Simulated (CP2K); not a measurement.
# C3H5Ge− (SMILES [GeH2-][CH]1C=C1): AM1

What is the energy difference between two shapes of C3H5Ge− at AM1? 

The calculation is run with CP2K 2026.2.

1 further run of the same task is left out (set aside as unsound or not needed).

**1. The molecule**

C3H5Ge− has 9 atoms, charge -1, and is taken as a singlet. As SMILES, `[GeH2-][CH]1C=C1`. Geometry: a GFN2-xTB relaxation, a rough one for these elements and not checked as a minimum. This is one conformer, not always the lowest.

Bond lengths: Ge1–C2 2.041 Å, C2–C3 1.507 Å, C2–C4 1.513 Å, C3–C4 1.296 Å, Ge1–H5 1.706 Å, Ge1–H6 1.706 Å, C2–H7 1.114 Å, C3–H8 1.068 Å, C4–H9 1.069 Å. Some angles: Ge1–C2–C3 125.3°, Ge1–C2–C4 123.6°, C3–C2–C4 50.8°, C2–C3–C4 64.8°, C2–C4–C3 64.4°, Ge1–C2–H7 114.9°, C3–C2–H7 113.7°, C4–C2–H7 113.3°, C2–Ge1–H5 91.4°, C2–Ge1–H6 91.1°.

**2. Energy and forces at AM1**

Input file molecule.xyz:

```xyz
9

Ge    -0.306750     1.862270    -0.542370
C      0.641580     0.114030    -0.084450
C     -0.038290    -1.211050     0.148190
C      0.431090    -0.638010     1.211820
H     -0.584440     1.342440    -2.143850
H     -1.814030     1.198820    -0.097710
H      1.677020     0.022740    -0.484120
H     -0.568280    -2.033310    -0.280530
H      0.562100    -0.657930     2.273020
```

Input file job.py:

```python
import numpy as np
from ase.io import read
from ase.calculators.cp2k import CP2K

atoms = read("molecule.xyz")
atoms.set_cell([11.5, 11.9, 12.4])
atoms.center()
template = """
&FORCE_EVAL
   METHOD QUICKSTEP
   &DFT
      CHARGE -1
      MULTIPLICITY 1
      &QS
         METHOD AM1
         EPS_DEFAULT 1.0E-10
         &SE
            &COULOMB
               CUTOFF [angstrom] 50
               RC_RANGE [angstrom] 0
            &END COULOMB
            &EXCHANGE
               CUTOFF [angstrom] 50
               RC_RANGE [angstrom] 0
            &END EXCHANGE
         &END SE
      &END QS
      &POISSON
         PERIODIC NONE
         POISSON_SOLVER ANALYTIC
      &END POISSON
      &SCF
         SCF_GUESS ATOMIC
         EPS_SCF 1.0E-07
         MAX_SCF 100
         ADDED_MOS 4
         &DIAGONALIZATION
            ALGORITHM STANDARD
         &END DIAGONALIZATION
         &MIXING
            METHOD DIRECT_P_MIXING
            ALPHA 0.4
         &END MIXING
      &END SCF
      &PRINT
         &MOMENTS
            PERIODIC F
            REFERENCE COM
            MAX_MOMENT 1
         &END MOMENTS
         &MO ON
            ENERGIES T
            OCCUPATION_NUMBERS T
            NDIGITS 6
            &EACH
               QS_SCF 0
            &END EACH
            ADD_LAST NUMERIC
         &END MO
         &HIRSHFELD OFF
         &END HIRSHFELD
      &END PRINT
   &END DFT
   &SUBSYS
   &END SUBSYS
&END FORCE_EVAL
"""
calculator = CP2K(command="cp2k.psmp -s", label="molecule", inp=template, basis_set=None, basis_set_file=None, potential_file=None, pseudo_potential=None, xc=None, cutoff=None, max_scf=None, charge=None, uks=False,
            force_eval_method=None, print_level="LOW", poisson_solver=None, stress_tensor=False)
atoms.calc = calculator
e = atoms.get_potential_energy()
f = atoms.get_forces()
print(f"energy = {e:.6f} eV")
print("forces (eV/angstrom):")
for s, v in zip(atoms.get_chemical_symbols(), f):
    print(f"{s:2s} {v[0]:10.5f} {v[1]:10.5f} {v[2]:10.5f}")
```

Launch:

```console
OMP_NUM_THREADS=1 python job.py
```

The program printed:

```text
energy = -531.469430 eV
forces (eV/angstrom):
Ge   -1.90123   -3.36944   -1.36541
C     0.39500   -0.41672    1.08044
C    -0.62744   -0.23190   -1.52417
C     0.64840    1.02792    0.95517
H     0.50273    1.08415    1.29275
H     1.27227    1.23335   -0.06911
H    -0.29396    0.41201   -0.16526
H    -0.04180    0.07605   -0.16560
H     0.04603    0.18457   -0.03880
```

molecule.out, shortened:

```text
CP2K| version string:                                       CP2K version 2026.2
[...]
 GLOBAL| Method name                                                        CP2K
[...]
 GLOBAL| Run type                                                   ENERGY_FORCE
[...]
 *** WARNING in qs_kind_types.F:2264 :: Information provided in the input ***
 *** file regarding BASIS for KIND <Ge> will be ignored!                  ***
 *** WARNING in qs_kind_types.F:2264 :: Information provided in the input ***
 *** file regarding BASIS for KIND <C> will be ignored!                   ***
 *** WARNING in qs_kind_types.F:2264 :: Information provided in the input ***
 *** file regarding BASIS for KIND <H> will be ignored!                   ***
[...]
                             - Atoms:                                          9
[...]
                             - Spherical basis functions:                     21
[...]
 Number of electrons:                                                         22
[...]
     1 P_Mix/Diag. 0.40E+00    0.0     0.75566350       -14.0686870648 -1.41E+01
[...]
    30 DIIS/Diag.  0.67E-07    0.0     0.00000008       -19.5311430113 -6.75E-14
  *** SCF run converged in    30 steps ***
  Core-core repulsion energy [eV]:                           1127.68783180837477
  Core Hamiltonian energy [eV]:                              -828.74382041914316
  Two-electron integral energy [eV]:                        -1660.82688205622230
  Electronic energy [eV]:                                   -1659.15726144725454
  Total energy [eV]:                                         -531.46942963887977
  Atomic reference energy [eV]:                               535.54734048130501
  Heat of formation [kcal/mol]:                                94.03886548664859
[...]
 SE_DIPOLE| Moment [Debye]         -0.09754706       4.26801982      -0.80461107
 SE_DIPOLE| Derivative [a.u.]       0.00000000       0.00000000       0.00000000
 ENERGY| Total FORCE_EVAL ( QS ) energy [hartree]            -19.531143011340401
[...]
```

Run time: 1.3 s. Hardware: 1 thread of AMD EPYC 9R45 (Zen 5), shared host; peak memory 0.19 GiB.

**3. The distorted shape**

Input file molecule.xyz:

```xyz
9

Ge    -0.293160     1.630941    -0.527048
C      0.666080     0.133470    -0.052265
C     -0.172155    -1.000719     0.141992
C      0.379235    -0.596271     1.144602
H     -0.596997     1.241133    -2.161583
H     -1.794811     1.235539    -0.175886
H      1.650147     0.066226    -0.429398
H     -0.640602    -2.045637    -0.269507
H      0.655522    -0.597819     2.212753
```

Input file calc.py:

```python
import numpy as np
from ase.io import read
from ase.calculators.cp2k import CP2K

atoms = read("molecule.xyz")
atoms.set_cell([11.4, 11.7, 12.4])
atoms.center()
template = """
&FORCE_EVAL
 METHOD Quickstep
 &DFT
  CHARGE -1
  MULTIPLICITY 1
  &QS
   METHOD AM1
   EPS_DEFAULT 1.0E-10
   &SE
    &COULOMB
     CUTOFF [angstrom] 50
     RC_RANGE [angstrom] 0
    &END COULOMB
    &EXCHANGE
     CUTOFF [angstrom] 50
     RC_RANGE [angstrom] 0
    &END EXCHANGE
   &END SE
  &END QS
  &POISSON
   PERIODIC NONE
   POISSON_SOLVER ANALYTIC
  &END POISSON
  &SCF
   SCF_GUESS ATOMIC
   EPS_SCF 1.0E-07
   MAX_SCF 100
   ADDED_MOS 4
   &DIAGONALIZATION
    ALGORITHM STANDARD
   &END DIAGONALIZATION
   &MIXING
    METHOD DIRECT_P_MIXING
    ALPHA 0.4
   &END MIXING
  &END SCF
  ! extra output
  &PRINT
   &MOMENTS
    PERIODIC F
    REFERENCE COM
    MAX_MOMENT 1
   &END MOMENTS
   &MO ON
    ENERGIES T
    OCCUPATION_NUMBERS T
    NDIGITS 6
    &EACH
     QS_SCF 0
    &END EACH
    ADD_LAST NUMERIC
   &END MO
   &HIRSHFELD OFF
   &END HIRSHFELD
  &END PRINT
 &END DFT
 &SUBSYS
 &END SUBSYS
&END FORCE_EVAL
"""
cp2k = CP2K(command="cp2k.psmp -s", label="mol", inp=template, basis_set=None, basis_set_file=None, potential_file=None, pseudo_potential=None, xc=None, cutoff=None, max_scf=None, charge=None, uks=False,
            force_eval_method=None, print_level="LOW", poisson_solver=None, stress_tensor=False)
atoms.calc = cp2k
print("E / eV:", round(atoms.get_potential_energy(), 6))
forces = atoms.get_forces()
print(np.array2string(forces, precision=5, suppress_small=True))
print("largest force / (eV/A): %.4f" % np.linalg.norm(forces, axis=1).max())
```

Launch:

```console
OMP_NUM_THREADS=1 python calc.py
```

The program printed:

```text
E / eV: -530.456313
[[ -2.5425    0.60312  -2.85264]
 [  1.79311   2.50554  -1.29148]
 [ -6.62901 -10.58283  -8.59045]
 [  4.27729   2.26798  12.15729]
 [  0.61732   0.89809   1.4201 ]
 [  0.40689   0.64136   0.3513 ]
 [  1.72067  -0.01113  -1.09293]
 [  0.88313   3.71265   0.82182]
 [ -0.5269   -0.03478  -0.923  ]]
largest force / (eV/A): 15.1570
```

mol.out, shortened:

```text
CP2K| version string:                                       CP2K version 2026.2
[...]
 GLOBAL| Method name                                                        CP2K
[...]
 GLOBAL| Run type                                                   ENERGY_FORCE
[...]
 *** WARNING in qs_kind_types.F:2264 :: Information provided in the input ***
 *** file regarding BASIS for KIND <Ge> will be ignored!                  ***
 *** WARNING in qs_kind_types.F:2264 :: Information provided in the input ***
 *** file regarding BASIS for KIND <C> will be ignored!                   ***
 *** WARNING in qs_kind_types.F:2264 :: Information provided in the input ***
 *** file regarding BASIS for KIND <H> will be ignored!                   ***
[...]
                             - Atoms:                                          9
[...]
                             - Spherical basis functions:                     21
[...]
 Number of electrons:                                                         22
[...]
     1 P_Mix/Diag. 0.40E+00    0.0     0.73999138       -13.8808042433 -1.39E+01
[...]
    32 DIIS/Diag.  0.63E-07    0.0     0.00000010       -19.4939116506  0.00E+00
  *** SCF run converged in    32 steps ***
  Core-core repulsion energy [eV]:                           1174.26035874995296
  Core Hamiltonian energy [eV]:                              -832.01735207899924
  Two-electron integral energy [eV]:                        -1745.39863892093467
  Electronic energy [eV]:                                   -1704.71667153946669
  Total energy [eV]:                                         -530.45631278951373
  Atomic reference energy [eV]:                               535.54734048130501
  Heat of formation [kcal/mol]:                               117.40189690180441
[...]
 SE_DIPOLE| Moment [Debye]         -0.27075303       4.69763800      -0.84982724
 SE_DIPOLE| Derivative [a.u.]       0.00000000       0.00000000       0.00000000
 ENERGY| Total FORCE_EVAL ( QS ) energy [hartree]            -19.493911650572191
[...]
```

Wall time 1.4 s (1 thread of AMD EPYC 9R45 (Zen 5), shared host); peak memory 0.19 GiB.

**4. What came out**

At AM1:

```
                              quantity           value
             first shape: total energy    -19.53114 Eh
              first shape: HOMO energy        -2.00 eV
              first shape: LUMO energy         5.35 eV
            first shape: HOMO–LUMO gap         7.35 eV
        first shape: heat of formation   94.0 kcal/mol
         distorted shape: total energy    -19.49391 Eh
          distorted shape: HOMO energy        -1.89 eV
          distorted shape: LUMO energy         5.67 eV
        distorted shape: HOMO–LUMO gap         7.55 eV
    distorted shape: heat of formation  117.4 kcal/mol
energy change with the atoms displaced        1.013 eV
```

**Reading.** With the atoms displaced the energy rises by 1.01 eV (98 kJ/mol). The first shape isn't relaxed at this level, so the change isn't measured from a minimum.
